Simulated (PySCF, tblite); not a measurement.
**C₄H₈BP: geometry, infrared bands and NMR shifts**

What infrared bands and NMR shifts should C₄H₈BP (`C#C/C=C\[BH2-][PH3+]`) show?

Programs: tblite 0.8.0 and PySCF 2.14.0, with density-fitted response routines of our own. Each step states its level of theory. These are calculated values for one molecule in the gas phase, unless marked as measured. Atoms are numbered from 0 throughout.

### 1 Starting geometry

14 atoms, charge 0, multiplicity 1; geometry from: force field or distance geometry start.

Bonds of the start (Å): C0–C1 1.21, C1–C2 1.46, C2–C3 1.34, C3–B4 1.55, B4–P5 1.87, C0–H6 1.07, C2–H7 1.08, C3–H8 1.10, B4–H9 1.20, B4–H10 1.21, P5–H11 1.43, P5–H12 1.40, P5–H13 1.39.

### 2 Optimising the geometry with GFN2-xTB

What the job is given:

```
{"job": {"kind": "relax", "xc": "GFN2-xTB", "basis": "xTB"}, "charge": 0, "multiplicity": 1}
C      2.251700     1.369100     0.606400
C      1.800400     0.257200     0.482000
C      1.290600    -1.099100     0.339100
C      0.164400    -1.327600    -0.349700
B     -0.628800    -0.164100    -0.990000
P     -1.782300     0.582500     0.275200
H      2.631100     2.361500     0.716000
H      1.843400    -1.906200     0.799100
H     -0.205400    -2.359700    -0.444600
H      0.085100     0.631200    -1.541000
H     -1.327900    -0.603900    -1.876400
H     -1.139200     0.591700     1.551700
H     -2.100400     1.919200    -0.009200
H     -2.883400    -0.252300     0.419300
```

The run is started by

```
> OMP_NUM_THREADS=1 python probes_run.py task.json out
```

The driver reads the jobs from task.json and runs them one after another.

The program printed:

```text
step      E/eV     max force
  0    -442.21129    2.268
  1    -442.36545    1.590
  2    -442.45789    4.286
  3    -442.61037    1.222
  4    -442.69042    1.292
  5    -442.74807    0.546
  6    -442.75962    0.398
  7    -442.77025    0.385
  8    -442.78392    0.427
  9    -442.79271    0.210
 10    -442.79793    0.198
 11    -442.80104    0.172
 12    -442.80347    0.150
 13    -442.80548    0.134
 14    -442.80724    0.120
 15    -442.80876    0.103
 16    -442.81030    0.113
 17    -442.81205    0.123
 18    -442.81384    0.117
 19    -442.81567    0.151
 20    -442.81800    0.173
 21    -442.82109    0.168
 22    -442.82455    0.161
 23    -442.82784    0.144
 24    -442.83085    0.177
 25    -442.83405    0.207
 26    -442.83825    0.201
 27    -442.84323    0.158
 28    -442.84725    0.148
 29    -442.85004    0.160
 30    -442.85226    0.179
 31    -442.85398    0.170
 32    -442.85570    0.109
 33    -442.85842    0.128
 34    -442.85997    0.136
 35    -442.86270    0.161
 36    -442.86506    0.136
 37    -442.86700    0.094
 38    -442.86817    0.086
 39    -442.86935    0.085
 40    -442.87086    0.101
 41    -442.87245    0.098
 42    -442.87359    0.076
 43    -442.87431    0.077
 44    -442.87486    0.058
 45    -442.87551    0.096
 46    -442.87648    0.115
 47    -442.87745    0.098
 48    -442.87848    0.104
 49    -442.87931    0.071
 50    -442.87974    0.052
 51    -442.87996    0.043
 52    -442.88016    0.035
 53    -442.88034    0.031
 54    -442.88045    0.023
 55    -442.88050    0.019
 56    -442.88055    0.018
 57    -442.88062    0.018
 58    -442.88068    0.022
 59    -442.88072    0.018
 60    -442.88075    0.019
 61    -442.88080    0.032
 62    -442.88090    0.050
 63    -442.88108    0.063
 64    -442.88129    0.053
 65    -442.88144    0.031
 66    -442.88155    0.026
 67    -442.88165    0.033
 68    -442.88180    0.049
 69    -442.88196    0.047
 70    -442.88208    0.031
 71    -442.88214    0.022
 72    -442.88219    0.024
 73    -442.88226    0.029
 74    -442.88235    0.027
 75    -442.88244    0.022
 76    -442.88249    0.020
 77    -442.88254    0.021
 78    -442.88258    0.018
 79    -442.88262    0.016
 80    -442.88266    0.011
 81    -442.88269    0.015
 82    -442.88273    0.017
 83    -442.88278    0.026
 84    -442.88285    0.026
 85    -442.88291    0.018
 86    -442.88294    0.016
 87    -442.88297    0.016
 88    -442.88301    0.019
 89    -442.88307    0.023
 90    -442.88314    0.030
 91    -442.88320    0.024
 92    -442.88322    0.010
 93    -442.88323    0.009
```

Relaxation path: (not every step is listed)

| step | energy from step 0 (eV) | largest force (eV/Å) |
| --- | --- | --- |
| 0 | 0.0000 | 2.2676 |
| 1 | -0.1542 | 1.5901 |
| 2 | -0.2466 | 4.2861 |
| 3 | -0.3991 | 1.2222 |
| 4 | -0.4791 | 1.2918 |
| 5 | -0.5368 | 0.5464 |
| 6 | -0.5483 | 0.3981 |
| 7 | -0.5590 | 0.3855 |
| 8 | -0.5726 | 0.4266 |
| 16 | -0.5990 | 0.1126 |
| 24 | -0.6196 | 0.1766 |
| 32 | -0.6444 | 0.1089 |
| 40 | -0.6596 | 0.1008 |
| 48 | -0.6672 | 0.1042 |
| 56 | -0.6693 | 0.0184 |
| 64 | -0.6700 | 0.0531 |
| 72 | -0.6709 | 0.0242 |
| 80 | -0.6714 | 0.0109 |
| 88 | -0.6717 | 0.0190 |
| 89 | -0.6718 | 0.0231 |
| 90 | -0.6719 | 0.0301 |
| 91 | -0.6719 | 0.0236 |
| 92 | -0.6719 | 0.0105 |
| 93 | -0.6719 | 0.0088 |

Close pairs (by a distance rule), those that changed most:

```
  bond  before (Å)  after (Å)  change (Å)
 C3–B4       1.547      1.609      +0.062
 B4–P5       1.868      1.924      +0.056
P5–H11       1.429      1.379      -0.051
 C1–C2       1.456      1.410      -0.045
B4–H10       1.212      1.192      -0.020
 C0–H6       1.068      1.049      -0.019
 C3–H8       1.100      1.085      -0.015
P5–H12       1.403      1.390      -0.013
```

The end geometry stands in the next job.

### 3 Harmonic vibrations with GFN2-xTB

What the job is given:

```
{"job": {"kind": "ir", "xc": "GFN2-xTB", "basis": "xTB"}, "charge": 0, "multiplicity": 1}
C      2.095746     1.299532     0.855715
C      1.685049     0.196936     0.605765
C      1.217791    -1.107544     0.342166
C      0.183827    -1.364436    -0.467900
B     -0.664449    -0.255714    -1.268566
P     -1.564188     0.637605     0.178775
H      2.469173     2.260190     1.052456
H      1.776395    -1.895864     0.838899
H     -0.071418    -2.411666    -0.595852
H     -0.002964     0.582416    -1.797526
H     -1.522994    -0.700877    -1.964960
H     -0.784332     1.179862     1.177938
H     -2.437687     1.707912     0.028438
H     -2.380626    -0.128825     0.992484
```

The program printed:

```text
mode    cm-1     km/mol
  1      63.9      4.64
  2     108.5      3.88
  3     136.9      9.85
  4     180.2      0.98
  5     223.0      3.75
  6     296.8      3.89
  7     328.8      3.94
  8     392.5      4.44
  9     436.2      4.03
 10     538.2      6.42
 11     580.5     10.97
 12     630.8     15.93
 13     668.1     17.71
 14     764.7      2.37
 15     768.9      4.54
 16     832.1      3.98
 17     924.2     25.44
 18     941.9      5.47
 19     969.3    199.21
 20     998.4     33.79
 21    1057.2     59.08
 22    1104.3     31.69
 23    1112.3     22.20
 24    1180.6     42.05
 25    1203.8      3.39
 26    1339.2      0.88
 27    1617.1      0.80
 28    2239.7      4.35
 29    2312.0    217.60
 30    2365.7    152.96
 31    2413.4     93.15
 32    2436.1    124.69
 33    2443.0    138.58
 34    2991.0     46.60
 35    3021.7    104.23
 36    3389.4      0.86
```

The strongest bands and the atoms that carry them (share of the mass-weighted mode):

```
cm⁻¹  km/mol                         atoms
 969   199.2    H10 38 %, H9 14 %, B4 12 %
1057    59.1  H11 31 %, H12 24 %, H13 19 %
2312   217.6                      H12 94 %
2366   153.0                      H13 93 %
2413    93.2                      H11 94 %
2436   124.7             H9 71 %, H10 19 %
2443   138.6             H10 74 %, H9 22 %
3022   104.2                       H8 85 %
```

### 4 NMR shieldings: PBE0/pcSseg-1

Settings changed since step 3:

```diff
@@ -1,2 +1,2 @@
-{"job": {"kind": "ir", "xc": "GFN2-xTB", "basis": "xTB"}, "charge": 0, "multiplicity": 1}
+{"job": {"kind": "nmr", "xc": "PBE0", "basis": "pcSseg-1"}, "charge": 0, "multiplicity": 1}
 C      2.095746     1.299532     0.855715
```

Method: GIAO PBE0/pcSseg-1 NMR shielding, non-relativistic, gas phase.

The program printed:

```text
coarse grid: 12016 points
cycle   1  E = -522.8219868633  dE =  7.099e-01  |g| = 4.607e-01  |ddm| = 3.477e+00
cycle   2  E = -522.8111875376  dE =  1.080e-02  |g| = 4.971e-01  |ddm| = 1.323e+00
cycle   3  E = -522.8848022517  dE = -7.361e-02  |g| = 1.365e-01  |ddm| = 7.385e-01
cycle   4  E = -522.8894112710  dE = -4.609e-03  |g| = 4.062e-02  |ddm| = 1.413e-01
cycle   5  E = -522.8897640912  dE = -3.528e-04  |g| = 1.953e-02  |ddm| = 4.413e-02
cycle   6  E = -522.8898544508  dE = -9.036e-05  |g| = 5.152e-03  |ddm| = 1.729e-02
cycle   7  E = -522.8898612614  dE = -6.811e-06  |g| = 4.455e-04  |ddm| = 5.914e-03
final grid: 110944 points
cycle   8  E = -522.9271163397  dE = -3.185e-05  |g| = 6.046e-03  |ddm| = 4.293e-02
cycle   9  E = -522.9271152331  dE =  1.107e-06  |g| = 6.368e-03  |ddm| = 1.366e-02
cycle  10  E = -522.9271263804  dE = -1.115e-05  |g| = 1.567e-03  |ddm| = 7.588e-03
cycle  11  E = -522.9271270357  dE = -6.553e-07  |g| = 2.722e-04  |ddm| = 1.417e-03
cycle  12  E = -522.9271270507  dE = -1.494e-08  |g| = 1.216e-04  |ddm| = 3.072e-04
cycle  13  E = -522.9271270542  dE = -3.514e-09  |g| = 3.728e-05  |ddm| = 1.281e-04
cycle  14  E = -522.9271270545  dE = -3.477e-10  |g| = 9.097e-06  |ddm| = 4.215e-05
converged SCF energy = -522.9271270545

GIAO shielding tensors (ppm)
atom      isotropic    diamagn.    paramagn.     s11        s22        s33       span
  0 C       91.831     259.560    -167.730     38.283     53.523    183.685    145.402
  1 C       97.648     258.658    -161.010     -2.309      0.288    294.965    297.275
  2 C       60.593     254.500    -193.907    -54.678     83.072    153.384    208.063
  3 C       22.036     256.610    -234.574   -119.076      5.500    179.686    298.762
  4 B      144.779     187.268     -42.489    138.280    140.776    155.281     17.002
  5 P      505.657     967.414    -461.757    474.945    494.789    547.236     72.291
  6 H       28.555      34.554      -5.999     24.977     25.480     35.209     10.233
  7 H       25.442      28.391      -2.949     22.141     25.857     28.327      6.186
  8 H       24.445      30.798      -6.353     21.298     24.426     27.611      6.313
  9 H       29.294      28.151       1.143     26.905     28.258     32.719      5.813
 10 H       29.945      29.046       0.899     26.557     28.757     34.520      7.962
 11 H       27.054      31.200      -4.145     21.026     26.570     33.567     12.540
 12 H       28.104      28.975      -0.870     23.784     24.254     36.275     12.491
 13 H       28.465      29.800      -1.334     24.501     25.175     35.720     11.220
```

It took 33 s on 1 thread of Arm Neoverse N1, shared host; peak memory 0.71 GiB.

Shifts follow as δ = σ(reference) − σ, with reference shieldings (ppm) from runs at the same level and on the same kind of geometry: ¹H TMS 31.72, ¹³C TMS 186.9, ³¹P H3PO4 318.4, ¹¹B BF3·OEt2 100.1. The references are single molecules in the gas phase, so shifts against H2O, NH3, PH3, H3PO4 or CFCl3 are not on the usual liquid scales and can be off by tens of ppm. Atoms listed in one row are averaged.

```csv
atoms,environment,σ (ppm),δ (ppm),δ scaled to CDCl3
C3,alkene CH,22.0,164.9,159.0
C2,alkene CH,60.6,126.3,121.4
C0,terminal alkyne carbon,91.8,95.1,90.9
C1,alkyne carbon,97.6,89.3,85.2
H8,hydrogen on an alkene CH,24.45,7.27,6.96
H7,hydrogen on an alkene CH,25.44,6.28,6.02
"H11, H12, H13",hydrogen on a phosphorus bonded to B,27.87,3.84,–
H6,hydrogen on a terminal alkyne carbon,28.56,3.16,3.09
"H9, H10","hydrogen on a boron bonded to C, P",29.62,2.10,–
B4,"boron bonded to C, P, 2 H",144.8,-44.7,–
P5,"phosphorus bonded to B, 3 H",505.7,-187.3,–
```

The scaled column applies a straight-line fit of computed shieldings to shifts measured in CDCl3 (root-mean-square error 0.16 ppm for H, 1.9 ppm for C).

The run also stored atomic charges by several schemes (e):

```csv
atoms,Mulliken,IAO,Hirshfeld,ESP fit
C0,-0.36,-0.27,-0.12,-0.52
C1,0.22,-0.02,-0.04,0.20
C2,-0.13,-0.19,-0.06,-0.38
C3,-0.31,-0.21,-0.09,-0.03
B4,-0.15,-0.48,-0.09,-0.05
P5,0.09,0.59,0.31,0.31
```

Mayer bond orders: C0–C1 2.42, C1–C2 1.11, C2–C3 1.81, C3–B4 0.88, B4–P5 0.73.

### 5 Results

```
                                                              quantity                             value
                             strongest single infrared mode (GFN2-xTB)             2312 cm⁻¹, 218 km/mol
                                          zero-point energy (GFN2-xTB)                     61.5 kcal/mol
                                ¹³C shifts against TMS (PBE0/pcSseg-1)      164.9, 126.3, 95.1, 89.3 ppm
¹H shifts against TMS (PBE0/pcSseg-1, means over atoms taken as alike)  7.27, 6.28, 3.84, 3.16, 2.10 ppm
                           ¹¹B shifts against BF3·OEt2 (PBE0/pcSseg-1)                         -44.7 ppm
                              ³¹P shifts against H3PO4 (PBE0/pcSseg-1)                        -187.3 ppm
```

In words: Relaxing lowered the energy by 0.672 eV in 93 steps; the close pair that moved most is C3–B4, from 1.547 to 1.609 Å. All 36 modes are real, so the xTB geometry is a minimum. The strongest single mode, at 2312 cm⁻¹, moves mainly H12. Unscaled tight-binding wavenumbers are off by several per cent, some by more. Its intensities can rank the bands wrongly.
